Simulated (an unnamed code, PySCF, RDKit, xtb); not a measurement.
# C5H6OS2: ranking a sample of isomers, part 2 of 2

A sample of isomers of C5H6OS2 is drawn. Aim: find which of them has the lowest free energy at 298.15 K, then its properties. The sample is small against all isomers, and the most stable one of this formula need not be in it.

xtb, the unnamed code and PySCF; isolated molecules.

## Step 11: c924a at CCSD(T)/def2-SVP

Contents of input.yaml:

```yaml
crystal:
  periodic: [false, false, false]
  atoms:
    - {symbol: C, position_ang: [-1.645894, -0.974462, -0.755376]}
    - {symbol: C, position_ang: [-0.251167, -0.575556, -0.376886]}
    - {symbol: C, position_ang: [0.006401, 0.893265, -0.284524]}
    - {symbol: C, position_ang: [0.332009, 0.770506, 2.455692]}
    - {symbol: C, position_ang: [1.029921, 0.172227, 3.262811]}
    - {symbol: O, position_ang: [1.845816, -0.350987, 4.126055]}
    - {symbol: S, position_ang: [0.927038, -1.650174, -0.003192]}
    - {symbol: S, position_ang: [-0.656031, 1.530206, 1.345168]}
    - {symbol: H, position_ang: [-1.840595, -0.686954, -1.804680]}
    - {symbol: H, position_ang: [-1.797068, -2.055382, -0.648727]}
    - {symbol: H, position_ang: [-2.379997, -0.430270, -0.136651]}
    - {symbol: H, position_ang: [-0.568387, 1.476076, -1.024232]}
    - {symbol: H, position_ang: [1.075287, 1.137715, -0.337678]}
    - {symbol: H, position_ang: [1.521218, -1.222946, 4.405567]}
basis:
  gaussian:
    orbitals: def2-SVP
correlation:
  method: ccsd_t
  frozen_orbitals: {S: 5, H: 0, O: 1, C: 1}
```

Command:

```
$ dft run input.yaml --threads 2 --pin off --max-ram 5220MiB --events-out events.jsonl --progress --plain --runs-dir runs
```

The program printed (excerpt; [...] marks lines left out):

```text
Warning: RAYON_NUM_THREADS=2 ignored (pool sized by the plan → 2); use --threads N
Functional definition: HF
  name "HF"
[...]
1494 factors; integrals over basis functions are off by at most 1.5e-3 eV
[...]
mean field -28903.56091937 eV, -1062.1862722495 hartree, gradient 2.5e-6 eV, S^2 0.000000; 0 other end points of the search recorded, 0 dependent functions left out; unrestricted orbitals would lower it
16 core orbitals not correlated: weight in the atoms' cores, before any rotation towards them, 1.000 or more for the frozen orbitals, at most 0.000 for the correlated occupied ones
reference -28903.56091937 eV, -1062.1862722495 hartree; 22, 22 occupied and 112, 112 virtual orbitals, 1494 factors
second order -30.15218606 eV of doubles, -0.00000000 eV of singles
cycle   1  -30.61412474 eV  change   -4.6e-1 eV  update   1.5e-1
[...]
cycle  11  -31.75013242 eV  change    4.8e-5 eV  update   4.7e-5
perturbative correction -1.25401415 eV, -0.0460841702 hartree
Total energy: -28936.56506594 eV, -1063.3991522650 hartree
```

It took 66 s on 2 threads of Intel Xeon at 2.70GHz, shared host; peak memory 1.3 GiB.

For c889a, c924a, c546b the log finds that unrestricted Hartree-Fock orbitals lie lower, a sign to watch the closed-shell reference there.

## Step 12: Free energies and the winner

Energies in kcal/mol from c889a; G adds the thermal terms to the CCSD(T)/def2-SVP + MP2/def2-TZVPP - MP2/def2-SVP energy. The columns left of the relaxed level are at the tight-binding geometries.

```tsv
label	SMILES	spin	GFN2-xTB	HF/STO-3G	r2SCAN-D4/def2-SVP	r2SCAN-D4/def2-SVP, relaxed	HF/def2-SVP	MP2/def2-SVP	CCSD(T)/def2-SVP + MP2/def2-TZVPP - MP2/def2-SVP	G	share at equilibrium	T1
c889a	CC(=S)CSC=C=O	singlet	0.0	0.0	0.0	0.0	0.0	0.0	0.0	0.0	100.0 %	0.017
c924a	CC(=S)CSC#CO	singlet	20.1	17.9	35.7	36.6	33.1	34.5	32.3	31.5	< 0.1 %	0.015
c546b	C/C(S)=C/SC#CO	singlet	25.1	12.3	40.6	40.8	35.7	40.2	35.1	31.9	< 0.1 %	0.013
```

Lowest found: c889a, `CC(=S)CSC=C=O`, a singlet. Bond lengths: C1–C2 1.499 Å, C2–C3 1.491 Å, C4–C5 1.332 Å, C5–O6 1.161 Å, C2–S7 1.640 Å, C3–S8 1.871 Å, C4–S8 1.749 Å, C1–H9 1.097 Å, C1–H10 1.104 Å, C1–H11 1.105 Å, C3–H12 1.098 Å, C3–H13 1.104 Å, C4–H14 1.095 Å. Some angles: C1–C2–C3 116.1°, C1–C2–S7 123.5°, C3–C2–S7 120.3°, C2–C3–S8 109.1°, C4–C5–O6 176.9°, C5–C4–S8 116.0°, C3–S8–C4 103.5°, C2–C1–H9 111.5°, C2–C1–H10 110.2°, C2–C1–H11 109.5°.

```xyz
14

C    -1.2246    1.6828   -1.2460
C    -0.7505    0.3103   -0.8746
C    -0.6498    0.0236    0.5851
C     2.1804   -0.2291    0.4618
C     2.7556    0.3119   -0.6107
O     3.2689    0.8350   -1.5114
S    -0.2698   -0.8095   -1.9718
S     0.9500    0.7388    1.2409
H    -1.1126    1.8697   -2.3209
H    -0.6696    2.4455   -0.6728
H    -2.2893    1.7932   -0.9712
H    -0.6668   -1.0523    0.8046
H    -1.4108    0.5548    1.1826
H     2.4700   -1.2300    0.7989
```

## Step 13: Density, orbitals and dipole (PBE0/def2-SVPD)

Contents of input.yaml:

```yaml
crystal:
  periodic: [false, false, false]
  atoms:
    - symbol: C
      position_ang: [-1.224560, 1.682794, -1.246042]
    - symbol: C
      position_ang: [-0.750517, 0.310254, -0.874580]
    - symbol: C
      position_ang: [-0.649802, 0.023611, 0.585106]
    - symbol: C
      position_ang: [2.180370, -0.229136, 0.461845]
    - symbol: C
      position_ang: [2.755571, 0.311865, -0.610711]
    - symbol: O
      position_ang: [3.268883, 0.834990, -1.511370]
    - symbol: S
      position_ang: [-0.269814, -0.809463, -1.971759]
    - symbol: S
      position_ang: [0.949981, 0.738820, 1.240922]
    - symbol: H
      position_ang: [-1.112554, 1.869722, -2.320855]
    - symbol: H
      position_ang: [-0.669588, 2.445507, -0.672810]
    - symbol: H
      position_ang: [-2.289317, 1.793219, -0.971187]
    - symbol: H
      position_ang: [-0.666757, -1.052298, 0.804583]
    - symbol: H
      position_ang: [-1.410760, 0.554760, 1.182608]
    - symbol: H
      position_ang: [2.470043, -1.229979, 0.798884]
basis:
  gaussian: {orbitals: def2-SVPD}
hamiltonian: {xc: {name: PBE0}}
output: {forces: true, orbitals: {seedname: orbitals}}
```

Command:

```
$ dft run input.yaml --threads 2 --pin off --max-ram 5220MiB --events-out events.jsonl --progress --plain --runs-dir runs
```

The program printed (excerpt; [...] marks lines left out):

```text
Warning: RAYON_NUM_THREADS=2 ignored (pool sized by the plan → 2); use --threads N
Functional definition: PBE0
  name "PBE0"
[...]
1964 factors; their error is unknown
[...]
mean field -28971.59883465 eV, -1064.6866195185 hartree, gradient 6.9e-5 eV, S^2 0.000000; 0 other end points of the search recorded, 0 dependent functions left out
[...]
reference -28971.59888722 eV, -1064.6866214503 hartree; 38, 38 occupied and 187, 187 virtual orbitals, 1964 factors
Total energy: -28971.59888722 eV, -1064.6866214503 hartree
Atom 0 at    -1.224560     1.682794    -1.246042 Å, force     0.008336    -0.059682    -0.028303 eV/Å
Atom 1 at    -0.750517     0.310254    -0.874580 Å, force     0.092397    -0.032004    -0.040413 eV/Å
Atom 2 at    -0.649802     0.023611     0.585106 Å, force     0.171310     0.033405     0.075222 eV/Å
Atom 3 at     2.180370    -0.229136     0.461845 Å, force     0.081341     0.014882    -0.203575 eV/Å
Atom 4 at     2.755571     0.311865    -0.610711 Å, force     0.178109     0.200243    -0.235546 eV/Å
Atom 5 at     3.268883     0.834990    -1.511370 Å, force    -0.244073    -0.306430     0.459281 eV/Å
Atom 6 at    -0.269814    -0.809463    -1.971759 Å, force    -0.128674     0.182780     0.159470 eV/Å
Atom 7 at     0.949981     0.738820     1.240922 Å, force    -0.202704    -0.123535    -0.059901 eV/Å
Atom 8 at    -1.112554     1.869722    -2.320855 Å, force    -0.011005    -0.009519     0.075597 eV/Å
Atom 9 at    -0.669588     2.445507    -0.672810 Å, force    -0.031860    -0.055076    -0.042269 eV/Å
Atom 10 at    -2.289317     1.793219    -0.971187 Å, force     0.062281    -0.023338    -0.018302 eV/Å
Atom 11 at    -0.666757    -1.052298     0.804583 Å, force    -0.004555     0.102639    -0.022802 eV/Å
Atom 12 at    -1.410760     0.554760     1.182608 Å, force     0.052824    -0.051579    -0.077805 eV/Å
Atom 13 at     2.470043    -1.229979     0.798884 Å, force    -0.023729     0.127216    -0.040654 eV/Å
Dipole moment:    -0.257889     0.082189     0.399356 e Å
```

Run time: 15 s. Hardware: 2 threads of Intel Xeon at 2.70GHz, shared host; peak memory 0.89 GiB.

## Step 14: Electronic excitations (TD-PBE0/def2-SVPD)

An in-house driver calls PySCF's response routines at TD-PBE0/def2-SVPD; it has no typed input.

The program printed:

```text
coarse grid: 13488 points
cycle   1  E = -1064.4696586464  dE =  1.058e+00  |g| = 6.580e-01  |ddm| = 5.979e+00
cycle   2  E = -1064.1467344265  dE =  3.229e-01  |g| = 1.442e+00  |ddm| = 2.059e+00
cycle   3  E = -1064.5602357177  dE = -4.135e-01  |g| = 1.882e-01  |ddm| = 1.339e+00
cycle   4  E = -1064.5685298958  dE = -8.294e-03  |g| = 6.438e-02  |ddm| = 3.747e-01
cycle   5  E = -1064.5694573265  dE = -9.274e-04  |g| = 2.188e-02  |ddm| = 1.552e-01
cycle   6  E = -1064.5695735040  dE = -1.162e-04  |g| = 7.483e-03  |ddm| = 5.152e-02
cycle   7  E = -1064.5695858431  dE = -1.234e-05  |g| = 3.305e-03  |ddm| = 1.459e-02
cycle   8  E = -1064.5695889544  dE = -3.111e-06  |g| = 5.314e-04  |ddm| = 6.062e-03
final grid: 122976 points
cycle   9  E = -1064.6866428072  dE = -5.700e-06  |g| = 1.373e-02  |ddm| = 1.114e-01
cycle  10  E = -1064.6865035822  dE =  1.392e-04  |g| = 2.828e-02  |ddm| = 4.476e-02
cycle  11  E = -1064.6866836695  dE = -1.801e-04  |g| = 2.872e-03  |ddm| = 3.174e-02
cycle  12  E = -1064.6866858476  dE = -2.178e-06  |g| = 3.151e-04  |ddm| = 4.778e-03
cycle  13  E = -1064.6866858697  dE = -2.212e-08  |g| = 1.711e-04  |ddm| = 9.318e-04
cycle  14  E = -1064.6866858767  dE = -7.008e-09  |g| = 5.920e-05  |ddm| = 3.606e-04
cycle  15  E = -1064.6866858774  dE = -6.962e-10  |g| = 2.517e-05  |ddm| = 1.131e-04
converged SCF energy = -1064.6866858774

Static polarisability (au): isotropic 106.607, principal 92.471 110.118 117.234

Singlet excitations
state   eV       nm        f      main configurations
  1   2.4210    512.1   0.00152   H->L 0.97
  2   3.5206    352.2   0.00148   H->L+1 0.65, H-1->L+1 0.19, H-2->L+1 0.11
  3   3.9363    315.0   0.04098   H-1->L 0.78, H-2->L 0.16
  4   4.1476    298.9   0.00830   H-1->L+1 0.35, H->L+1 0.33, H-2->L+1 0.17
  5   4.2264    293.4   0.02741   H-2->L 0.70, H-1->L 0.12, H-2->L+1 0.09
  6   4.5645    271.6   0.01156   H-2->L+1 0.61, H-1->L+1 0.36
  7   5.4602    227.1   0.07010   H->L+2 0.58, H-3->L 0.31
  8   5.4921    225.8   0.10250   H-3->L 0.45, H->L+2 0.38, H-3->L+1 0.11

Triplet excitations (Tamm-Dancoff, eV): 1.9399 3.1040 3.2219
```

The roots found:

```tsv
excited state	energy (eV)	strength
1	2.421	0.0015
2	3.521	0.0015
3	3.936	0.0410
4	4.148	0.0083
5	4.226	0.0274
6	4.564	0.0116
7	5.460	0.0701
8	5.492	0.1025
```

## Step 15: NMR shieldings (GIAO PBE0/pcSseg-1)

An in-house driver calls PySCF's response routines at GIAO PBE0/pcSseg-1; it has no typed input.

The program printed:

```text
coarse grid: 13488 points
cycle   1  E = -1064.8734925178  dE =  1.121e+00  |g| = 6.865e-01  |ddm| = 3.681e+00
cycle   2  E = -1064.5285724059  dE =  3.449e-01  |g| = 1.507e+00  |ddm| = 1.532e+00
cycle   3  E = -1064.9684090337  dE = -4.398e-01  |g| = 1.958e-01  |ddm| = 1.079e+00
cycle   4  E = -1064.9769560367  dE = -8.547e-03  |g| = 7.258e-02  |ddm| = 2.123e-01
cycle   5  E = -1064.9780842395  dE = -1.128e-03  |g| = 2.272e-02  |ddm| = 7.582e-02
cycle   6  E = -1064.9782002151  dE = -1.160e-04  |g| = 8.735e-03  |ddm| = 3.131e-02
cycle   7  E = -1064.9782166481  dE = -1.643e-05  |g| = 3.892e-03  |ddm| = 1.208e-02
cycle   8  E = -1064.9782206644  dE = -4.016e-06  |g| = 5.717e-04  |ddm| = 4.795e-03
final grid: 122976 points
cycle   9  E = -1065.0419453571  dE = -2.152e-06  |g| = 1.440e-02  |ddm| = 2.769e-02
cycle  10  E = -1065.0417969161  dE =  1.484e-04  |g| = 2.987e-02  |ddm| = 3.299e-02
cycle  11  E = -1065.0419875222  dE = -1.906e-04  |g| = 2.952e-03  |ddm| = 2.403e-02
cycle  12  E = -1065.0419896349  dE = -2.113e-06  |g| = 3.131e-04  |ddm| = 3.038e-03
cycle  13  E = -1065.0419896527  dE = -1.778e-08  |g| = 1.900e-04  |ddm| = 5.663e-04
cycle  14  E = -1065.0419896611  dE = -8.387e-09  |g| = 6.112e-05  |ddm| = 2.114e-04
cycle  15  E = -1065.0419896618  dE = -7.290e-10  |g| = 2.369e-05  |ddm| = 8.062e-05
converged SCF energy = -1065.0419896618

GIAO shielding tensors (ppm)
atom      isotropic    diamagn.    paramagn.     s11        s22        s33       span
  0 C      144.233     247.804    -103.572    118.358    131.322    183.018     64.660
  1 C      -77.479     261.179    -338.659   -241.540   -135.819    144.921    386.461
  2 C      125.339     251.830    -126.491    108.750    127.098    140.170     31.420
  3 C      163.927     258.887     -94.960    148.869    164.022    178.891     30.022
  4 C       -6.999     260.478    -267.477    -92.744    -74.137    145.884    238.628
  5 O      -25.109     400.491    -425.600   -187.568     12.757     99.482    287.050
  6 S     -565.817    1058.984   -1624.801  -1873.998   -371.378    547.926   2421.924
  7 S      474.527    1055.869    -581.342    303.685    369.914    749.983    446.299
  8 H       28.501      29.261      -0.760     24.963     27.951     32.589      7.626
  9 H       27.760      29.497      -1.738     23.871     28.903     30.505      6.635
 10 H       28.501      28.010       0.491     24.973     27.289     33.241      8.267
 11 H       28.242      31.481      -3.239     24.031     26.809     33.885      9.854
 12 H       27.433      31.736      -4.303     24.017     26.267     32.015      7.997
 13 H       27.824      28.344      -0.520     22.246     25.891     35.335     13.089
```

Isotropic shieldings, averaged over atoms that the bond graph makes equivalent (absolute, not shifts):

```tsv
atoms	shielding (ppm)
C1	144.2
C2	-77.5
C3	125.3
C4	163.9
C5	-7.0
O6	-25.1
S7	-565.8
S8	474.5
H9, H10, H11	28.25
H12, H13	27.84
H14	27.82
```

## Step 16: The cation at the same geometry (PBE0/def2-SVPD)

Changes to input.yaml since step 13:

```diff
@@ -32,4 +32,9 @@
 basis:
-  gaussian: {orbitals: def2-SVPD}
-hamiltonian: {xc: {name: PBE0}}
-output: {forces: true, orbitals: {seedname: orbitals}}
+  gaussian:
+    orbitals: def2-SVPD
+total_charge: 1
+magnetization:
+  spin_polarized: true
+  initial_magnetization: 1
+hamiltonian:
+  xc: pbe0
```

Command:

```
$ dft run input.yaml --threads 2 --pin off --max-ram 5220MiB --events-out events.jsonl --progress --plain --runs-dir runs
```

The program printed:

```text
Warning: RAYON_NUM_THREADS=2 ignored (pool sized by the plan → 2); use --threads N
[... 2 set-up lines as earlier in the session ...]
  parameter a = 0.25
  parameter kappa = 0.804
  parameter beta = 0.06672455060314922
  exchange = (1 - a)*pbe_x(kappa = kappa, mu = beta*pi^2/3) + a*exact_x
  correlation = pbe_c(beta = beta)
1964 factors; their error is unknown
mean field evaluation 1: about -28947.9947 eV, gradient 5.7e1 eV
mean field evaluation 2: about -28920.0153 eV, gradient 9.1e1 eV
mean field evaluation 4: about -28962.7219 eV, gradient 1.0e1 eV
mean field evaluation 8: about -28963.2207 eV, gradient 2.4e-1 eV
mean field evaluation 16: about -28963.3562 eV, gradient 6.6e-3 eV
mean field evaluation 32: about -28962.3955 eV, gradient 8.1e0 eV
mean field -28963.35619602 eV, -1064.3837081356 hartree, gradient 3.1e-5 eV, S^2 0.761653; 2 other end points of the search recorded, 0 dependent functions left out
reference -28963.35625343 eV, -1064.3837102454 hartree; 38, 37 occupied and 187, 188 virtual orbitals, 1964 factors
Total energy: -28963.35625343 eV, -1064.3837102454 hartree
```

Run time: 36 s. Hardware: 2 threads of Intel Xeon at 2.70GHz, shared host; peak memory 1.1 GiB.

Difference from the parent: 8.24 eV.

## Step 17: The anion at the same geometry (PBE0/def2-SVPD)

Contents of input.yaml:

```yaml
crystal:
  periodic: [false, false, false]
  atoms:
    - {symbol: C, position_ang: [-1.224560, 1.682794, -1.246042]}
    - {symbol: C, position_ang: [-0.750517, 0.310254, -0.874580]}
    - {symbol: C, position_ang: [-0.649802, 0.023611, 0.585106]}
    - {symbol: C, position_ang: [2.180370, -0.229136, 0.461845]}
    - {symbol: C, position_ang: [2.755571, 0.311865, -0.610711]}
    - {symbol: O, position_ang: [3.268883, 0.834990, -1.511370]}
    - {symbol: S, position_ang: [-0.269814, -0.809463, -1.971759]}
    - {symbol: S, position_ang: [0.949981, 0.738820, 1.240922]}
    - {symbol: H, position_ang: [-1.112554, 1.869722, -2.320855]}
    - {symbol: H, position_ang: [-0.669588, 2.445507, -0.672810]}
    - {symbol: H, position_ang: [-2.289317, 1.793219, -0.971187]}
    - {symbol: H, position_ang: [-0.666757, -1.052298, 0.804583]}
    - {symbol: H, position_ang: [-1.410760, 0.554760, 1.182608]}
    - {symbol: H, position_ang: [2.470043, -1.229979, 0.798884]}
basis:
  gaussian: {orbitals: def2-SVPD}
total_charge: -1
magnetization: {spin_polarized: true, initial_magnetization: 1}
hamiltonian: {xc: {name: PBE0}}
scf: {lower_state_search: off}
```

Command:

```
$ dft run input.yaml --threads 2 --pin off --max-ram 5220MiB --events-out events.jsonl --progress --plain --runs-dir runs
```

The program printed (excerpt; [...] marks lines left out):

```text
Warning: RAYON_NUM_THREADS=2 ignored (pool sized by the plan → 2); use --threads N
[... 2 set-up lines as earlier in the session ...]
[...]
1964 factors; their error is unknown
[...]
mean field -28972.26426157 eV, -1064.7110735067 hartree, gradient 6.3e-6 eV, S^2 0.756978; 0 other end points of the search recorded, 0 dependent functions left out
reference -28972.26430907 eV, -1064.7110752524 hartree; 39, 38 occupied and 186, 187 virtual orbitals, 1964 factors
Total energy: -28972.26430907 eV, -1064.7110752524 hartree
Checks for a lower state left out: stability, starts, cluster_reference, orbital_swaps, neighbouring_geometries, increment
```

Wall time 16 s (2 threads of Intel Xeon at 2.70GHz, shared host); peak memory 0.99 GiB.

Parent less the species with the added electron: 0.67 eV.

## Step 18: The triplet at the same geometry (PBE0/def2-SVPD)

Changes to input.yaml since step 17:

```diff
@@ -19,5 +19,3 @@
   gaussian: {orbitals: def2-SVPD}
-total_charge: -1
-magnetization: {spin_polarized: true, initial_magnetization: 1}
-hamiltonian: {xc: {name: PBE0}}
-scf: {lower_state_search: off}
+magnetization: {spin_polarized: true, initial_magnetization: 2}
+hamiltonian: {xc: pbe0}
```

Command:

```
$ dft run input.yaml --threads 2 --pin off --max-ram 5220MiB --events-out events.jsonl --progress --plain --runs-dir runs
```

The program printed (excerpt; [...] marks lines left out):

```text
Warning: RAYON_NUM_THREADS=2 ignored (pool sized by the plan → 2); use --threads N
[... 7 set-up lines as earlier in the session ...]
1964 factors; their error is unknown
mean field evaluation 1: about -28959.7824 eV, gradient 4.5e1 eV
mean field evaluation 2: about -28942.3930 eV, gradient 7.4e1 eV
mean field evaluation 4: about -28969.3296 eV, gradient 5.0e0 eV
mean field evaluation 8: about -28969.5080 eV, gradient 2.5e-1 eV
mean field evaluation 16: about -28969.6460 eV, gradient 6.0e-3 eV
mean field -28969.64603366 eV, -1064.6148554057 hartree, gradient 5.5e-5 eV, S^2 2.008869; 2 other end points of the search recorded, 0 dependent functions left out
reference -28969.64608662 eV, -1064.6148573520 hartree; 39, 37 occupied and 186, 188 virtual orbitals, 1964 factors
Total energy: -28969.64608662 eV, -1064.6148573520 hartree
```

Run time: 34 s. Hardware: 2 threads of Intel Xeon at 2.70GHz, shared host; peak memory 1.1 GiB.

It lies 1.95 eV above the singlet.

## Step 19: Results

This closing draws on all 2 parts.

| quantity | value |
| --- | --- |
| lowest structure found | CC(=S)CSC=C=O, singlet |
| next finalist | CC(=S)CSC#CO, singlet, 31.5 kcal/mol higher in G |
| share at equilibrium, among the finalists | 100.0 % |
| funnel | 10 starts, 9 minima at GFN2-xTB from these starts (11 with those found later), 10 screening runs, 3 relaxed, 3 ranked |
| dipole moment (PBE0/def2-SVPD) | 2.32 D |
| HOMO energy (PBE0/def2-SVPD) | -6.41 eV |
| LUMO energy (PBE0/def2-SVPD) | -2.33 eV |
| HOMO–LUMO gap (PBE0/def2-SVPD) | 4.08 eV |
| lowest excitation (TD-PBE0/def2-SVPD) | 2.42 eV (f = 0.002) |
| strongest of the states computed, same level | 5.49 eV (f = 0.102) |
| lowest triplet excitation, same level, Tamm-Dancoff | 1.94 eV |
| vertical ionisation energy | 8.24 eV |
| vertical electron affinity | 0.67 eV |
| vertical triplet less singlet | +1.95 eV |

What this shows: The search ends on `CC(=S)CSC=C=O`. Among the finalists first place is clear (31.5 kcal/mol); structures outside the list aren't covered. GFN2-xTB, HF/STO-3G, r2SCAN-D4/def2-SVP, r2SCAN-D4/def2-SVP, relaxed, HF/def2-SVP and MP2/def2-SVP already put its bonding pattern lowest among the structures in one piece. One minimum inside the window was never screened. Lowest found is not proven lowest: the search is finite, and each finalist counts with one conformer. Only 4 drawn patterns were tried, so whole families of isomers are missing, and the result ranks this sample alone.
